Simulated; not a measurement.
# ZrTi2O6: further runs on a relaxed guess, part 2 of 3

This session takes a relaxed cell of ZrTi2O6 and sets out to see whether it has a gap, which orbitals make up the states near it and how charge is shared, tighten the relaxation and compute its phonons.

DFT PBE, scalar-relativistic, plane waves, PAW. The steps go on from the part before.

## 4. Tight relaxation for the response runs, on the response runs' mesh and smearing

Contents of input.yaml:

```yaml
crystal:
  lattice:
    - [5.2039038793, -2.8821121169, 0.0029202694]
    - [5.2039038793, 2.8821121169, 0.0029202694]
    - [-0.1196634745, 0.0, 6.4515968108]
  atoms:
    - { symbol: Zr, position: [0.4813747144, 0.5186252856, 0.0] }
    - { symbol: Ti, position: [0.5102664245, 0.9935279328, 0.6617263528] }
    - { symbol: Ti, position: [0.0064720672, 0.4897335755, 0.3382736472] }
    - { symbol: O, position: [0.8143571698, 0.7468092204, 0.5311501203] }
    - { symbol: O, position: [0.4073297867, 0.8228932636, 0.8301758235] }
    - { symbol: O, position: [0.7832060994, 0.4335367365, 0.1830933092] }
    - { symbol: O, position: [0.1771067364, 0.5926702133, 0.1698241765] }
    - { symbol: O, position: [0.5664632635, 0.2167939006, 0.8169066908] }
    - { symbol: O, position: [0.2531907796, 0.1856428302, 0.4688498797] }
basis:
  ecutwfc: 420
kpoints:
  mp_grid: { grid: [6, 6, 4] }
hamiltonian:
  xc: pbe
scf:
  occupations: { method: fixed }
output:
  forces: true
  stress: true
  eigenvalues: true
relax:
  adjacent_minimum: "off"
  f_tol: 0.001
  max_steps: 60
  cell: { stress_tol: 0.01 }
```

Launch:

```
> dft run input.yaml --threads 4 --pin off --max-ram 8192MiB --backend cpu --events-out ev --progress --plain --runs-dir out
```

Standard output:

```text
Warning: RAYON_NUM_THREADS=4 ignored (pool sized by the plan → 4); use --threads N
Engine: dft, aarch64-unknown-linux-gnu
Pseudopotentials: kind: paw
Pseudopotential: Zr, paw, valence charge 12, recommended cutoff 420 eV (normal), Zr.paw
Pseudopotential: Ti, paw, valence charge 12, recommended cutoff 420 eV (normal), Ti.paw
Pseudopotential: O, paw, valence charge 6, recommended cutoff 420 eV (normal), O.paw
Functional definition: PBE
  parameter kappa = 0.804
  parameter beta = 0.06672455060314922
  exchange = pbe_x(kappa = kappa, mu = beta*pi^2/3)
  correlation = pbe_c(beta = beta)
Crystal: 9 atoms, lattice volume = 193.527 Å³
Basis set: ecut = 420 eV, 3789 PW (Γ), exchange–correlation on 80×80×90 points (8 copies of the dense FFT grid, shifted against one another)
Bands: 45, of which v1, the nominal top of the filled ones, is band 36 counted from 1 (35 counted from 0)
Symmetry: 2 space group operations
Space group: C2 (ITA 5), of the structure as read, at distance tolerance 5.8e-5 Å
k-points: 47 of 144 (time reversal used)
Non-local potential: Zr, projectors of the file, l = 0: 3, l = 1: 2, l = 2: 2, l = 3: 2
Non-local potential: Ti, projectors of the file, l = 0: 3, l = 1: 2, l = 2: 3, l = 3: 1
Non-local potential: O, projectors of the file, l = 0: 2, l = 1: 2, l = 2: 1
PAW form: soft (Blöchl's): semilocal exchange-correlation on the pseudo side does not see the compensation charge
PAW one-centre angular grid: Zr, 590 points (default); XC on 64 Gauss nodes
PAW one-centre angular grid: Ti, 590 points (default); XC on 64 Gauss nodes
PAW one-centre angular grid: O, 110 points (default); XC on 64 Gauss nodes
Initial density: superposition of atomic densities (neutral atoms: chi_scale 0, normalization atom), corrected by the library's trained network
Initial wavefunctions: pseudopotential atomic-orbital guess
Functional: x = pbe(κ = 0.804, μ = 0.2195149727645171), c = pbe(β = 0.06672455060314922)
SCF iter   1: F=—  HF=-12600.624926 eV  |F-HF|=—  |Δ(HF+E_count)|=         —  Δρ=2.48e-3  dr2=1.26e-2  ethr=1.77e-3  ⟨swp⟩=3.6  Hψ=7276  notcnv=0  defer=323
preconditioner: auto → Resta (q_TF=auto, 2.314 Å⁻¹)  ε∞=4.3  [insulator: Δε(μ)=3.670 eV  Ē_g=10.177 eV  n_scr=36 (ndim 8)  ℏωp=18.5 eV  f_vac=0.347  ε∞_Penn≈4.3]
SCF iter   2: F=—  HF=-12600.624762 eV  |F-HF|=—  |Δ(HF+E_count)|=   1.63e-4  Δρ=1.40e-3  dr2=3.83e-3  ethr=1.75e-5  ⟨swp⟩=3.7  Hψ=4327  notcnv=0  defer=329
SCF iter   3: F=—  HF=-12600.625256 eV  |F-HF|=—  |Δ(HF+E_count)|=   4.94e-4  Δρ=8.74e-4  dr2=1.80e-3  ethr=5.32e-6  ⟨swp⟩=2.0  Hψ=3170  notcnv=0  defer=329
SCF iter   4: F=—  HF=-12600.625338 eV  |F-HF|=—  |Δ(HF+E_count)|=   8.21e-5  Δρ=2.79e-4  dr2=2.35e-4  ethr=2.50e-6  ⟨swp⟩=2.0  Hψ=2923  notcnv=0  defer=329
SCF iter   5: F=—  HF=-12600.625368 eV  |F-HF|=—  |Δ(HF+E_count)|=   2.99e-5  Δρ=1.82e-4  dr2=6.49e-5  ethr=3.27e-7  ⟨swp⟩=2.0  Hψ=2832  notcnv=0  defer=159
SCF iter   6: F=—  HF=-12600.625403 eV  |F-HF|=—  |Δ(HF+E_count)|=   3.48e-5  Δρ=7.56e-5  dr2=1.31e-5  ethr=9.01e-8  ⟨swp⟩=2.0  Hψ=2833  notcnv=0  defer=133
SCF iter   7: F=—  HF=-12600.625407 eV  |F-HF|=—  |Δ(HF+E_count)|=   4.35e-6  Δρ=2.28e-5  dr2=1.12e-6  ethr=1.83e-8  ⟨swp⟩=2.0  Hψ=2755  notcnv=0  defer=141
SCF iter   8: F=—  HF=-12600.625409 eV  |F-HF|=—  |Δ(HF+E_count)|=   1.45e-6  Δρ=6.02e-6  dr2=1.11e-7  ethr=1.55e-9  ⟨swp⟩=2.0  Hψ=2664  notcnv=0  defer=141
SCF iter   9: F=-12600.625409 eV  HF=-12600.625409 eV  |F-HF|=1.17e-8  |Δ(HF+E_count)|=   1.15e-7  Δρ=3.67e-6  dr2=2.80e-8  ethr=1.39e-10  ⟨swp⟩=12.0  Hψ=9016  notcnv=0
SCF 1 converged in 9 iterations: F = -12600.625409 eV  dr2 = 2.80e-8
relax step   1: F+E_penalty+E_count = -12600.62540866 eV  Δ(F+E_penalty+E_count) = +0.000e0 eV  max|allowed force component| = 6.629e-3 eV/Å  Δτ_max = 0.0000 Å  P = +0.023 GPa  Ω = 193.527 Å³  (9 SCF iters, dr2 threshold 1.00e-7 eV, accepted)
[... from here on, the SCF cycles and remarks between the steps are left out ...]
relax step   2: F+E_penalty+E_count = -12600.62529282 eV  Δ(F+E_penalty+E_count) = +1.158e-4 eV  max|allowed force component| = 7.806e-3 eV/Å  Δτ_max = 0.0025 Å  P = +0.008 GPa  Ω = 193.609 Å³  energy of the carried Pulay correction = -1.924e-4 eV  (7 SCF iters, dr2 threshold 6.05e-9 eV, accepted)
relax step   3: F+E_penalty+E_count = -12600.62474251 eV  Δ(F+E_penalty+E_count) = +5.503e-4 eV  max|allowed force component| = 9.003e-3 eV/Å  Δτ_max = 0.0164 Å  P = -0.024 GPa  Ω = 193.954 Å³  energy of the carried Pulay correction = -1.004e-3 eV  (8 SCF iters, dr2 threshold 3.81e-9 eV, accepted)
relax step   4: F+E_penalty+E_count = -12600.62403461 eV  Δ(F+E_penalty+E_count) = +7.079e-4 eV  max|allowed force component| = 7.998e-3 eV/Å  Δτ_max = 0.0437 Å  P = -0.007 GPa  Ω = 194.519 Å³  energy of the carried Pulay correction = -2.327e-3 eV  (9 SCF iters, dr2 threshold 5.46e-9 eV, accepted)
relax step   5: F+E_penalty+E_count = -12600.62207127 eV  Δ(F+E_penalty+E_count) = +1.963e-3 eV  max|allowed force component| = 3.152e-2 eV/Å  Δτ_max = 0.0662 Å  P = -0.087 GPa  Ω = 195.441 Å³  energy of the carried Pulay correction = -4.481e-3 eV  (11 SCF iters, dr2 threshold 4.00e-9 eV, accepted)
relax step   6: F+E_penalty+E_count = -12600.62266924 eV  Δ(F+E_penalty+E_count) = -5.980e-4 eV  max|allowed force component| = 1.209e-2 eV/Å  Δτ_max = 0.0052 Å  P = +0.036 GPa  Ω = 195.283 Å³  energy of the carried Pulay correction = -4.112e-3 eV  (6 SCF iters, dr2 threshold 6.21e-8 eV, accepted)
relax step   7: F+E_penalty+E_count = -12600.62242619 eV  Δ(F+E_penalty+E_count) = +2.431e-4 eV  max|allowed force component| = 1.079e-3 eV/Å  Δτ_max = 0.0093 Å  P = -0.001 GPa  Ω = 195.425 Å³  energy of the carried Pulay correction = -4.442e-3 eV  (8 SCF iters, dr2 threshold 9.14e-9 eV, accepted)
relax step   8: F+E_penalty+E_count = -12600.62181849 eV  Δ(F+E_penalty+E_count) = +6.077e-4 eV  max|allowed force component| = 3.082e-3 eV/Å  Δτ_max = 0.0238 Å  P = -0.036 GPa  Ω = 195.709 Å³  energy of the carried Pulay correction = -5.104e-3 eV  (10 SCF iters, dr2 threshold 7.28e-11 eV, accepted)
relax step   9: F+E_penalty+E_count = -12600.62181159 eV  Δ(F+E_penalty+E_count) = +6.900e-6 eV  max|allowed force component| = 6.419e-3 eV/Å  Δτ_max = 0.0097 Å  P = -0.001 GPa  Ω = 195.717 Å³  energy of the carried Pulay correction = -5.124e-3 eV  (8 SCF iters, dr2 threshold 3.86e-9 eV, accepted)
relax step  10: F+E_penalty+E_count = -12600.62166291 eV  Δ(F+E_penalty+E_count) = +1.487e-4 eV  max|allowed force component| = 8.050e-4 eV/Å  Δτ_max = 0.0088 Å  P = -0.004 GPa  Ω = 195.785 Å³  energy of the carried Pulay correction = -5.281e-3 eV  (8 SCF iters, dr2 threshold 2.58e-9 eV, accepted)
relax step  11: F+E_penalty+E_count = -12600.62163618 eV  Δ(F+E_penalty+E_count) = +2.673e-5 eV  max|allowed force component| = 5.481e-4 eV/Å  Δτ_max = 0.0030 Å  P = -0.001 GPa  Ω = 195.797 Å³  energy of the carried Pulay correction = -5.309e-3 eV  (10 SCF iters, accepted)
relax step  12: F+E_penalty+E_count = -12600.62161336 eV  Δ(F+E_penalty+E_count) = +2.283e-5 eV  max|allowed force component| = 5.953e-4 eV/Å  Δτ_max = 0.0024 Å  P = +0.001 GPa  Ω = 195.807 Å³  energy of the carried Pulay correction = -5.332e-3 eV  (10 SCF iters, accepted)
relax step  13: F+E_penalty+E_count = -12600.62768530 eV  Δ(F+E_penalty+E_count) = -6.072e-3 eV  max|allowed force component| = 1.169e-3 eV/Å  Δτ_max = 0.0000 Å  P = +0.057 GPa  Ω = 195.807 Å³  stress off target by 8.18e-2 GPa  SCF on the basis re-selected at this cell (its energy is not comparable with the rows above)  (10 SCF iters)
relax step  14: F+E_penalty+E_count = -12600.62497963 eV  Δ(F+E_penalty+E_count) = +2.706e-3 eV  max|allowed force component| = 4.760e-2 eV/Å  Δτ_max = 0.1121 Å  P = -0.277 GPa  Ω = 196.746 Å³  energy of the carried Pulay correction = -2.175e-3 eV  (10 SCF iters, dr2 threshold 1.67e-8 eV, rejected (line search))
relax step  15: F+E_penalty+E_count = -12600.62737912 eV  Δ(F+E_penalty+E_count) = +3.062e-4 eV  max|allowed force component| = 6.371e-3 eV/Å  Δτ_max = 0.0209 Å  P = +0.031 GPa  Ω = 195.996 Å³  energy of the carried Pulay correction = -4.393e-4 eV  (14 SCF iters, accepted)
relax step  16: F+E_penalty+E_count = -12600.62695047 eV  Δ(F+E_penalty+E_count) = +4.287e-4 eV  max|allowed force component| = 5.556e-3 eV/Å  Δτ_max = 0.0325 Å  P = -0.020 GPa  Ω = 196.207 Å³  energy of the carried Pulay correction = -9.261e-4 eV  (9 SCF iters, dr2 threshold 3.89e-9 eV, accepted)
relax step  17: F+E_penalty+E_count = -12600.62697263 eV  Δ(F+E_penalty+E_count) = -2.216e-5 eV  max|allowed force component| = 4.311e-3 eV/Å  Δτ_max = 0.0073 Å  P = -0.011 GPa  Ω = 196.203 Å³  energy of the carried Pulay correction = -9.180e-4 eV  (8 SCF iters, dr2 threshold 2.27e-9 eV, accepted)
relax step  18: F+E_penalty+E_count = -12600.62702130 eV  Δ(F+E_penalty+E_count) = -4.867e-5 eV  max|allowed force component| = 1.745e-3 eV/Å  Δτ_max = 0.0045 Å  P = +0.003 GPa  Ω = 196.185 Å³  energy of the carried Pulay correction = -8.764e-4 eV  (8 SCF iters, dr2 threshold 1.16e-9 eV, accepted)
relax step  19: F+E_penalty+E_count = -12600.62699609 eV  Δ(F+E_penalty+E_count) = +2.521e-5 eV  max|allowed force component| = 7.090e-4 eV/Å  Δτ_max = 0.0058 Å  P = +0.001 GPa  Ω = 196.197 Å³  energy of the carried Pulay correction = -9.036e-4 eV  (9 SCF iters, dr2 threshold 1.90e-10 eV, accepted)
relax step  20: F+E_penalty+E_count = -12600.62698712 eV  Δ(F+E_penalty+E_count) = +8.961e-6 eV  max|allowed force component| = 3.705e-4 eV/Å  Δτ_max = 0.0013 Å  P = -0.000 GPa  Ω = 196.201 Å³  energy of the carried Pulay correction = -9.132e-4 eV  (10 SCF iters, accepted)
relax step  21: F+E_penalty+E_count = -12600.62794637 eV  Δ(F+E_penalty+E_count) = -9.592e-4 eV  max|allowed force component| = 5.002e-4 eV/Å  Δτ_max = 0.0000 Å  P = +0.009 GPa  Ω = 196.201 Å³  stress off target by 2.18e-2 GPa  SCF on the basis re-selected at this cell (its energy is not comparable with the rows above)  (8 SCF iters)
relax step  22: F+E_penalty+E_count = -12600.62779637 eV  Δ(F+E_penalty+E_count) = +1.500e-4 eV  max|allowed force component| = 3.036e-3 eV/Å  Δτ_max = 0.0177 Å  P = -0.014 GPa  Ω = 196.272 Å³  energy of the carried Pulay correction = -1.622e-4 eV  (9 SCF iters, dr2 threshold 1.19e-9 eV, accepted)
relax step  23: F+E_penalty+E_count = -12600.62789139 eV  Δ(F+E_penalty+E_count) = -9.502e-5 eV  max|allowed force component| = 1.891e-3 eV/Å  Δτ_max = 0.0036 Å  P = +0.004 GPa  Ω = 196.232 Å³  energy of the carried Pulay correction = -6.944e-5 eV  (8 SCF iters, dr2 threshold 8.48e-10 eV, accepted)
relax step  24: F+E_penalty+E_count = -12600.62787987 eV  Δ(F+E_penalty+E_count) = +1.152e-5 eV  max|allowed force component| = 6.392e-4 eV/Å  Δτ_max = 0.0008 Å  P = +0.001 GPa  Ω = 196.237 Å³  energy of the carried Pulay correction = -8.211e-5 eV  (7 SCF iters, dr2 threshold 2.23e-10 eV, accepted)
relax step  25: F+E_penalty+E_count = -12600.62802294 eV  Δ(F+E_penalty+E_count) = -1.431e-4 eV  max|allowed force component| = 6.384e-4 eV/Å  Δτ_max = 0.0000 Å  P = +0.001 GPa  Ω = 196.237 Å³  stress off target by 5.85e-3 GPa  SCF on the basis re-selected at this cell (its energy is not comparable with the rows above)  (7 SCF iters)
basis re-selected at this cell: Δ(F+E_penalty+E_count) = -1.431e-4 eV, ΔP = +0.000 GPa vs the last step (what re-selecting the basis moved, of the pressure what is left beyond the Pulay correction that the steps carried, after the strain that the cell walked since its last selection, with what the two solves' SCF thresholds leave and, on support functions, any second-order correction that the steps lacked; it is no measure of the basis error at this ecutwfc). This SCF's stress stands 5.85e-3 GPa from its target on what of the cell is left free (relax.cell.stress_tol is 1.00e-2 GPa) and its largest allowed force component is 6.38e-4 eV/Å (relax.f_tol is 1.00e-3 eV/Å): within both
SCF converged after 7 iterations
Free energy (F): -12600.628023 eV
Harris-Foulkes:  -12600.628023 eV  (|F-HF|=3.64e-12)
Internal energy: -12600.628023 eV  (E = F + TS)
E sigma→0 (E₀):  -12600.628023 eV
Fermi energy:    0.801325 eV
--- Per-component energies (eV) ---
  E_band       = -1031.152553
  E_kinetic    = 1927.451159
  E_local      = -8073.122288  (includes V_loc(G=0)·N_el)
  E_nonlocal   = 371.513043
  E_hartree    = 3185.511764
  E_xc         = -799.275060
  E_vxc        = -998.823469  (∫ρ·V_xc dr)
  E_paw        = -5992.980707  (= ΣΔE_a)
  E_vpaw       = -629.209402  (= ΣTr[D̂ρ^β])
  E_aug_tail   = 0.014852  (compensation charges beyond the density's cutoff)
  E_ewald      = -3219.740785
  E_smearing   = -0.000000  (= −TS)
  E_closure    = -0.000000  (closes the sum)
  Σ components = -12600.628023   (vs F -12600.628023, Δ=0.00e0)
--- Forces (eV/Å), atoms counted from 1 ---
  atom   1  Zr    -0.00000000     0.00021786     0.00000000
  atom   2  Ti    -0.00040346    -0.00000544    -0.00063842
  atom   3  Ti     0.00040346    -0.00000544     0.00063842
  atom   4  O     -0.00016288     0.00002307     0.00001820
  atom   5  O      0.00005447    -0.00003039    -0.00006758
  atom   6  O     -0.00011490    -0.00009596     0.00011713
  atom   7  O     -0.00005447    -0.00003039     0.00006758
  atom   8  O      0.00011490    -0.00009596    -0.00011713
  atom   9  O      0.00016288     0.00002307    -0.00001820
  max |Σ_I F_I| component: 4.39e-7 eV/Å
--- Stress (GPa, compression-positive) ---
        0.000219       0.000000       0.004702
        0.000000       0.001282       0.000000
        0.004702       0.000000       0.001920
  P = ⅓ Tr σ = 0.0011 GPa (0.011 kbar)
--- Band table (eV; the first three rows and the last of 47) ---
  k-point 0: bands = ["-54.4504", "-54.4457", "-45.9670", "-30.8812", "-30.8464", "-30.8217", "-30.8149", "-30.7909", "-30.7665", "-24.3312", "-24.3256", "-24.3172", "-15.1035", "-14.6434", "-14.5408", "-14.4812", "-14.3719", "-14.2982", "-2.0640", "-2.0336", "-2.0080", "-1.8942", "-1.7633", "-1.5989", "-1.5418", "-1.3524", "-1.3456", "-0.4058", "-0.3765", "-0.1566", "-0.1184", "-0.0253", "0.0754", "0.4892", "0.5388", "0.6487", "4.4688", "5.0538", "5.3267", "5.6690", "5.6908", "5.8454", "6.0023", "6.3348", "6.4144"]
[... 3 lines left out ...]
--- Relaxed structure (22 steps of the walk, 21 accepted, 3 SCFs on fresh bases) ---
  F+E_penalty+E_count = -12600.62802294 eV   max|allowed force component| = 6.384e-4 eV/Å   (the final SCF, on the basis selected at the relaxed cell)
  cell:  # Å, volume = 196.2370 Å³
    - [5.200606051225689, -2.906850486034717, 0.047753284892741894]
    - [5.200606051225689, 2.906850486034717, 0.04775328489274191]
    - [-0.06402688709175283, 8.494421785477712e-18, 6.489852285587805]
  atoms:
    - { symbol: Zr, position: [0.4995022294491098, 0.50049777055089, -8.673617379884035e-19] }
    - { symbol: Ti, position: [0.5001872275139567, 0.9998212549602108, 0.6619536382308171] }
    - { symbol: Ti, position: [0.0001787450397890914, 0.4998127724860432, 0.338046361769183] }
    - { symbol: O, position: [0.7820457166000455, 0.78047771643138, 0.5007705879430527] }
    - { symbol: O, position: [0.4217338203248094, 0.801894470843671, 0.8244994481326878] }
    - { symbol: O, position: [0.8010302011717213, 0.42253871132438153, 0.17562285444338202] }
    - { symbol: O, position: [0.19810552915632884, 0.5782661796751905, 0.17550055186731217] }
    - { symbol: O, position: [0.5774612886756182, 0.19896979882827834, 0.8243771455566178] }
    - { symbol: O, position: [0.21952228356861989, 0.2179542833999543, 0.49922941205694715] }
```

It took 3.9 min on 4 threads of Arm Neoverse V2, shared host; peak memory 0.76 GiB.

Relaxation path:

| step | energy from step 1 (eV/cell) | largest force component (eV/Å) | pressure (GPa) | volume (Å³) |
| --- | --- | --- | --- | --- |
| 1 | 0.0000 | 0.0066 | 0.02 | 193.53 |
| 2 | 0.0001 | 0.0078 | 0.01 | 193.61 |
| 3 | 0.0007 | 0.0090 | -0.02 | 193.95 |
| 4 | 0.0014 | 0.0080 | -0.01 | 194.52 |
| 5 | 0.0033 | 0.0315 | -0.09 | 195.44 |
| 6 | 0.0027 | 0.0121 | 0.04 | 195.28 |
| 7 | 0.0030 | 0.0011 | 0.00 | 195.42 |
| 8 | 0.0036 | 0.0031 | -0.04 | 195.71 |
| 9 | 0.0036 | 0.0064 | 0.00 | 195.72 |
| 10 | 0.0037 | 0.0008 | 0.00 | 195.78 |
| 11 | 0.0038 | 0.0005 | 0.00 | 195.80 |
| 12 | 0.0038 | 0.0006 | 0.00 | 195.81 |
| 13 | -0.0023 | 0.0012 | 0.06 | 195.81 |
| 14 | 0.0004 | 0.0476 | -0.28 | 196.75 |
| 15 | -0.0020 | 0.0064 | 0.03 | 196.00 |
| 16 | -0.0015 | 0.0056 | -0.02 | 196.21 |
| 17 | -0.0016 | 0.0043 | -0.01 | 196.20 |
| 18 | -0.0016 | 0.0017 | 0.00 | 196.19 |
| 19 | -0.0016 | 0.0007 | 0.00 | 196.20 |
| 20 | -0.0016 | 0.0004 | 0.00 | 196.20 |
| 21 | -0.0025 | 0.0005 | 0.01 | 196.20 |
| 22 | -0.0024 | 0.0030 | -0.01 | 196.27 |
| 23 | -0.0025 | 0.0019 | 0.00 | 196.23 |
| 24 | -0.0025 | 0.0006 | 0.00 | 196.24 |
| 25 | -0.0026 | 0.0006 | 0.00 | 196.24 |

Step 1 is the start. Steps 13, 21, 25 each repeat the geometry before them on a plane-wave basis chosen anew, so the energy can jump there without any move. Step 14 was tried and not accepted. The walk judges its steps with a correction for the finite basis (Pulay term) that this column leaves out, so accepted steps can climb here and lower ones be refused.

Lengths and angles in the start's conventional setting:

|  | before | after | change |
| --- | --- | --- | --- |
| a (Å) | 10.408 | 10.402 | -0.1 % |
| b (Å) | 5.764 | 5.814 | +0.9 % |
| c (Å) | 6.453 | 6.490 | +0.6 % |
| β (°) | 91.03 | 90.04 | -1.1 % |
| volume (Å³/atom) | 21.50 | 21.80 | +1.4 % |
| shortest distance (Å) | 1.816 | 1.817 | +0.1 % |
| space group (0.01 Å) | C2 | C2 | same |

The run keeps the 2 symmetry operations of the start, so it could not have lowered the symmetry.

## 5. Changing settings: ecutrho_ratio 4, xc revpbe, ecutwfc left out

Contents of input.yaml:

```yaml
crystal:
  lattice:
    - [5.2006060512, -2.906850486, 0.0477532849]
    - [5.2006060512, 2.906850486, 0.0477532849]
    - [-0.0640268871, 0.0, 6.4898522856]
  atoms:
    - { symbol: Zr, position: [0.4995022294, 0.5004977706, 0.0] }
    - { symbol: Ti, position: [0.5001872275, 0.999821255, 0.6619536382] }
    - { symbol: Ti, position: [0.000178745, 0.4998127725, 0.3380463618] }
    - { symbol: O, position: [0.7820457166, 0.7804777164, 0.5007705879] }
    - { symbol: O, position: [0.4217338203, 0.8018944708, 0.8244994481] }
    - { symbol: O, position: [0.8010302012, 0.4225387113, 0.1756228544] }
    - { symbol: O, position: [0.1981055292, 0.5782661797, 0.1755005519] }
    - { symbol: O, position: [0.5774612887, 0.1989697988, 0.8243771456] }
    - { symbol: O, position: [0.2195222836, 0.2179542834, 0.4992294121] }
basis:
  ecutrho_ratio: 4
kpoints:
  mp_grid: { grid: [6, 6, 4] }
hamiltonian:
  xc: revpbe
scf:
  occupations: { method: fixed }
output:
  forces: true
  eigenvalues: true
  stress: true
```

Launch:

```
> dft run input.yaml --threads 4 --pin off --max-ram 8192MiB --backend cpu --events-out ev --progress --plain --runs-dir out
```

Standard output, cut to the lines that bear on the results:

```text
Warning: RAYON_NUM_THREADS=4 ignored (pool sized by the plan → 4); use --threads N
[...]
[... 4 set-up lines as earlier in the session ...]
Functional definition: revPBE
[...]
Crystal: 9 atoms, lattice volume = 196.237 Å³
[...]
  atom   5  O     -0.06773572     0.04215391     0.02730909
  atom   6  O     -0.06743811    -0.04165435    -0.02836040
  atom   7  O      0.06773572     0.04215391    -0.02730909
  atom   8  O      0.06743811    -0.04165435     0.02836040
[...]
--- Stress (GPa, compression-positive) ---
        1.402703       0.000000       0.004759
        0.000000       1.398489      -0.000000
        0.004759      -0.000000       1.411673
  P = ⅓ Tr σ = 1.4043 GPa (14.043 kbar)
--- Band table (eV; the first three rows and the last of 47) ---
[...]
```

Wall time 7 s (4 threads of Arm Neoverse V2, shared host); peak memory 0.67 GiB.

| run | ending | energy change | pressure (GPa) | gap (eV) | force (eV/Å) | cycles | time |
| --- | --- | --- | --- | --- | --- | --- | --- |
| step 4 | converged | - | 0.0 | 3.67 | 0.00 | 221 | 3.9 min |
| variant | converged | not comparable | 1.4 | 3.69 | 0.08 | 9 | 7 s |

After a change of functional the difference of the totals has no physical meaning; the pressure goes from 0.0 to 1.4 GPa, the gap on the mesh goes from 3.67 to 3.69 eV and the largest force goes from 0.00 to 0.08 eV/Å. At this fixed cell a higher pressure means that this functional prefers a larger volume than the reference.

(Part 2 of 3 ends here.)
